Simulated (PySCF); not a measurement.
# C3H12GaN: NMR shifts, electronic excitations and K edges in gas and solvents

Aim: compute the NMR shifts, electronic excitations and K edges of C3H12GaN (`C[N+](C)(C)[GaH3-]`), and see what a dielectric continuum does where one was used.

The runs use PySCF 2.14.0, with density-fitted response routines of our own; the level of theory stands in each step. All values are computed, except where a source is named. Atoms are numbered from 0 throughout.

## 1. The molecule as given

17 atoms, charge 0, multiplicity 1; geometry from: GFN2-xTB.

Bonds of the start (Å): C0–N1 1.46, N1–C2 1.46, N1–C3 1.46, N1–Ga4 2.08, C0–H5 1.10, C0–H6 1.09, C0–H7 1.09, C2–H8 1.09, C2–H9 1.10, C2–H10 1.09, C3–H11 1.10, C3–H12 1.09, C3–H13 1.09, Ga4–H14 1.54, Ga4–H15 1.54, Ga4–H16 1.54.

## 2. Geometry optimisation at PBE0-D3(BJ)/def2-SVP

What the job is given:

```
{"job": {"xc": "PBE0", "basis": "def2-SVP", "d3": "d3bj", "grid": 1, "kind": "geom"}, "charge": 0, "multiplicity": 1}
C     -0.537121    -0.801039     1.166359
N     -0.142519    -0.057305    -0.023368
C     -0.114541    -0.941247    -1.181866
C     -1.067084     1.044994    -0.256007
Ga     1.761821     0.717963     0.275951
H     -1.538281    -1.232538     1.058834
H     -0.520683    -0.130416     2.027635
H      0.185877    -1.599642     1.343042
H      0.215708    -0.374622    -2.054607
H     -1.100029    -1.376402    -1.380886
H      0.606371    -1.740972    -1.002027
H     -2.089172     0.686452    -0.419543
H     -1.050120     1.712868     0.607205
H     -0.736249     1.609673    -1.129689
H      1.536375     1.606722     1.507971
H      2.578329    -0.562489     0.503394
H      2.004318     1.450031    -1.052307
```

The run is started by

```
$ OMP_NUM_THREADS=1 python probes_run.py task.json out
```

The driver reads the jobs from task.json and runs them one after another.

What it wrote:

```text
step   0  E = -2100.29365359  max force = 0.014061
step   1  E = -2100.28421783  max force = 0.023052
step   2  E = -2100.29485623  max force = 0.013797
step   3  E = -2100.29677405  max force = 0.007592
step   4  E = -2100.29722909  max force = 0.005536
step   5  E = -2100.29743576  max force = 0.000627
step   6  E = -2100.29743863  max force = 0.000319
optimisation converged
```

Run time: 63 s. Hardware: 1 thread of Arm Neoverse V2, shared host; peak memory 0.61 GiB.

The steps of the relaxation: (the energy doesn't fall at every step)

```tsv
step	energy from step 0 (eV)	largest force component (eV/Å)
0	0.0000	0.7230
1	0.2568	1.1854
2	-0.0327	0.7095
3	-0.0849	0.3904
4	-0.0973	0.2847
5	-0.1029	0.0322
6	-0.1030	0.0164
```

Distances of close pairs at the start and the end, largest changes first:

```tsv
bond	before (Å)	after (Å)	change (Å)
N1–Ga4	2.078	2.152	+0.075
Ga4–H15	1.536	1.586	+0.050
Ga4–H14	1.536	1.586	+0.050
Ga4–H16	1.536	1.586	+0.050
C3–H11	1.095	1.105	+0.010
C0–H5	1.095	1.105	+0.010
C2–H9	1.096	1.105	+0.010
C3–H12	1.092	1.098	+0.007
```

The final coordinates are the input of the step that follows.

```tsv
at the end point	value
point group (found at 0.08 Å tolerance)	C3v
rotational constants (GHz, main isotopes)	4.592, 1.876, 1.876
dipole moment (D)	4.84
```

## 3. Shielding tensors: PBE0/pcSseg-1 in chloroform

What the job is given:

```
{"job": {"kind": "nmr", "xc": "PBE0", "basis": "pcSseg-1", "solvent": "chloroform", "pop": true}, "charge": 0, "multiplicity": 1}
C     -2.493366    -2.566830     0.366480
N     -2.123986    -1.823511    -0.838316
C     -2.086815    -2.708322    -2.002968
C     -3.044805    -0.708908    -1.062950
Ga    -0.150023    -1.015599    -0.548504
H     -3.503487    -3.005222     0.268574
H     -2.475188    -1.892326     1.233189
H     -1.766104    -3.371710     0.538656
H     -1.766942    -2.138734    -2.885893
H     -3.080946    -3.151169    -2.197005
H     -1.360989    -3.514001    -1.828626
H     -4.077020    -1.072173    -1.219964
H     -3.027092    -0.037505    -0.193897
H     -2.724041    -0.140542    -1.946388
H     -0.440239    -0.117347     0.725867
H      0.636586    -2.375239    -0.329634
H      0.016544    -0.283272    -1.945331
```

With the program's defaults for keys left out, this is: GIAO PBE0/pcSseg-1 NMR shielding, non-relativistic, IEF-PCM chloroform.

What it wrote:

```text
coarse grid: 57744 points
cycle   1  E = -2100.3792069480  dE = -4.313e-01  |g| = 9.155e-01  |ddm| = 3.402e+00
cycle   2  E = -2100.3591855280  dE =  2.002e-02  |g| = 9.962e-01  |ddm| = 8.239e-01
cycle   3  E = -2100.4404503737  dE = -8.126e-02  |g| = 8.045e-02  |ddm| = 5.057e-01
cycle   4  E = -2100.4411432660  dE = -6.929e-04  |g| = 1.839e-02  |ddm| = 6.993e-02
cycle   5  E = -2100.4412172203  dE = -7.395e-05  |g| = 6.573e-03  |ddm| = 2.156e-02
cycle   6  E = -2100.4412266555  dE = -9.435e-06  |g| = 1.749e-03  |ddm| = 6.037e-03
final grid: 122376 points
cycle   7  E = -2100.4412298994  dE =  3.629e-07  |g| = 2.404e-03  |ddm| = 3.607e-03
cycle   8  E = -2100.4412285071  dE =  1.392e-06  |g| = 3.633e-03  |ddm| = 3.486e-03
cycle   9  E = -2100.4412309716  dE = -2.464e-06  |g| = 1.632e-04  |ddm| = 2.226e-03
cycle  10  E = -2100.4412309785  dE = -6.975e-09  |g| = 2.569e-05  |ddm| = 1.579e-04
cycle  11  E = -2100.4412309787  dE = -1.164e-10  |g| = 4.300e-06  |ddm| = 1.931e-05
converged SCF energy = -2100.4412309787

GIAO shielding tensors (ppm)
atom      isotropic    diamagn.    paramagn.     s11        s22        s33       span
  0 C      136.367     247.119    -110.752    111.847    113.451    183.803     71.956
  1 N      221.870     326.713    -104.843    204.059    230.732    230.821     26.762
  2 C      136.361     244.714    -108.353    111.764    113.528    183.790     72.026
  3 C      136.361     248.901    -112.540    111.793    113.485    183.805     72.012
  4 Ga    1469.068    2643.603   -1174.536   1421.348   1421.383   1564.471    143.123
  5 H       29.239      27.870       1.368     25.638     26.370     35.708     10.070
  6 H       28.628      30.834      -2.205     24.229     26.893     34.764     10.535
  7 H       28.628      30.399      -1.771     24.223     26.902     34.759     10.537
  8 H       28.630      29.183      -0.554     24.223     26.906     34.759     10.536
  9 H       29.242      26.352       2.890     25.641     26.374     35.710     10.069
 10 H       28.629      28.993      -0.364     24.228     26.898     34.760     10.532
 11 H       29.240      29.000       0.240     25.640     26.372     35.708     10.068
 12 H       28.630      31.868      -3.239     24.232     26.893     34.765     10.533
 13 H       28.629      31.623      -2.993     24.223     26.902     34.763     10.539
 14 H       27.280      33.136      -5.856     20.848     24.661     36.332     15.484
 15 H       27.282      33.340      -6.058     20.849     24.671     36.327     15.478
 16 H       27.284      33.258      -5.974     20.849     24.675     36.329     15.480
```

It took 21 s on 1 thread of Arm Neoverse V2, shared host; peak memory 0.91 GiB.

Shifts follow as δ = σ(reference) − σ, with reference shieldings (ppm) from runs at the same level and on the same kind of geometry: ¹H TMS 31.25, ¹³C TMS 185.2, ¹⁵N NH3 267.8, ⁷¹Ga GaH4- 1696. The references are single molecules in the same continuum, so shifts against H2O, NH3, PH3, H3PO4 or CFCl3 are not on the usual liquid scales and can be off by tens of ppm. Shifts against hydride references such as AlH4− lie on their own scale. Atoms listed in one row are averaged.

```tsv
atoms	environment	σ (ppm)	δ (ppm)
C0, C2, C3	methyl carbon bonded to N	136.4	48.8
H14, H15, H16	hydrogen on a Ga bonded to N	27.28	3.96
H5, H6, H7, H8, H9 and 4 more	hydrogen on a methyl carbon bonded to N	28.83	2.41
N1	donor nitrogen of a Lewis adduct	221.9	45.9
Ga4	Ga bonded to N, 3 H	1469	227
```

The run also stored atomic charges by several schemes (e):

```tsv
atoms	Mulliken	IAO	Hirshfeld	ESP fit
C0, C2, C3	-0.11	-0.30	-0.05	-0.50
N1	-0.77	-0.15	-0.02	0.26
Ga4	0.34	0.21	0.22	0.49
```

Mayer bond orders: C0–N1 0.91, N1–C2 0.91, N1–C3 0.91, N1–Ga4 0.32.

## 4. Nuclear shieldings: PBE0/pcSseg-1 in cyclohexane

Same as in step 3 but for these lines:

```diff
@@ -1,2 +1,2 @@
-{"job": {"kind": "nmr", "xc": "PBE0", "basis": "pcSseg-1", "solvent": "chloroform", "pop": true}, "charge": 0, "multiplicity": 1}
+{"job": {"kind": "nmr", "xc": "PBE0", "basis": "pcSseg-1", "solvent": "cyclohexane", "pop": false}, "charge": 0, "multiplicity": 1}
 C     -2.493366    -2.566830     0.366480
```

Method: GIAO PBE0/pcSseg-1 NMR shielding, non-relativistic, IEF-PCM cyclohexane.

What it wrote:

```text
coarse grid: 57744 points
cycle   1  E = -2100.3751723234  dE = -4.275e-01  |g| = 9.158e-01  |ddm| = 3.402e+00
cycle   2  E = -2100.3559557881  dE =  1.922e-02  |g| = 9.957e-01  |ddm| = 8.221e-01
cycle   3  E = -2100.4370441172  dE = -8.109e-02  |g| = 8.181e-02  |ddm| = 5.052e-01
cycle   4  E = -2100.4377752924  dE = -7.312e-04  |g| = 1.944e-02  |ddm| = 7.365e-02
cycle   5  E = -2100.4378593452  dE = -8.405e-05  |g| = 6.766e-03  |ddm| = 2.296e-02
cycle   6  E = -2100.4378693622  dE = -1.002e-05  |g| = 1.747e-03  |ddm| = 6.270e-03
cycle   7  E = -2100.4378699115  dE = -5.493e-07  |g| = 4.547e-04  |ddm| = 1.152e-03
final grid: 122376 points
cycle   8  E = -2100.4378733829  dE = -1.353e-07  |g| = 5.489e-04  |ddm| = 2.261e-03
cycle   9  E = -2100.4378733532  dE =  2.973e-08  |g| = 6.832e-04  |ddm| = 7.536e-04
cycle  10  E = -2100.4378734470  dE = -9.382e-08  |g| = 7.269e-05  |ddm| = 3.946e-04
cycle  11  E = -2100.4378734482  dE = -1.190e-09  |g| = 1.049e-05  |ddm| = 6.404e-05
cycle  12  E = -2100.4378734482  dE = -1.683e-11  |g| = 3.465e-06  |ddm| = 1.214e-05
converged SCF energy = -2100.4378734482

GIAO shielding tensors (ppm)
atom      isotropic    diamagn.    paramagn.     s11        s22        s33       span
  0 C      136.070     246.865    -110.795    111.256    113.385    183.570     72.314
  1 N      222.226     326.709    -104.483    203.755    231.416    231.508     27.753
  2 C      136.065     244.517    -108.452    111.173    113.464    183.557     72.385
  3 C      136.065     248.606    -112.541    111.203    113.420    183.571     72.368
  4 Ga    1462.512    2643.871   -1181.359   1411.527   1411.606   1564.402    152.875
  5 H       29.377      27.986       1.391     25.794     26.513     35.823     10.029
  6 H       28.617      30.805      -2.187     24.217     26.913     34.722     10.505
  7 H       28.616      30.416      -1.799     24.210     26.922     34.717     10.507
  8 H       28.617      29.202      -0.585     24.210     26.925     34.716     10.506
  9 H       29.380      26.489       2.891     25.797     26.518     35.825     10.028
 10 H       28.618      29.032      -0.414     24.216     26.918     34.719     10.503
 11 H       29.378      29.100       0.278     25.796     26.515     35.823     10.027
 12 H       28.619      31.823      -3.204     24.220     26.913     34.723     10.503
 13 H       28.617      31.602      -2.985     24.211     26.921     34.720     10.509
 14 H       27.152      33.045      -5.892     20.699     24.548     36.210     15.510
 15 H       27.155      33.259      -6.104     20.701     24.558     36.205     15.505
 16 H       27.156      33.173      -6.016     20.700     24.562     36.207     15.506
```

It took 20 s on 1 thread of Arm Neoverse V2, shared host; peak memory 0.91 GiB.

This run: δ C0 48.8, N1 44.7, Ga4 239, H14 4.10, H5 2.39 ppm (means over like atoms).

(Part 1 of 2 ends here.)
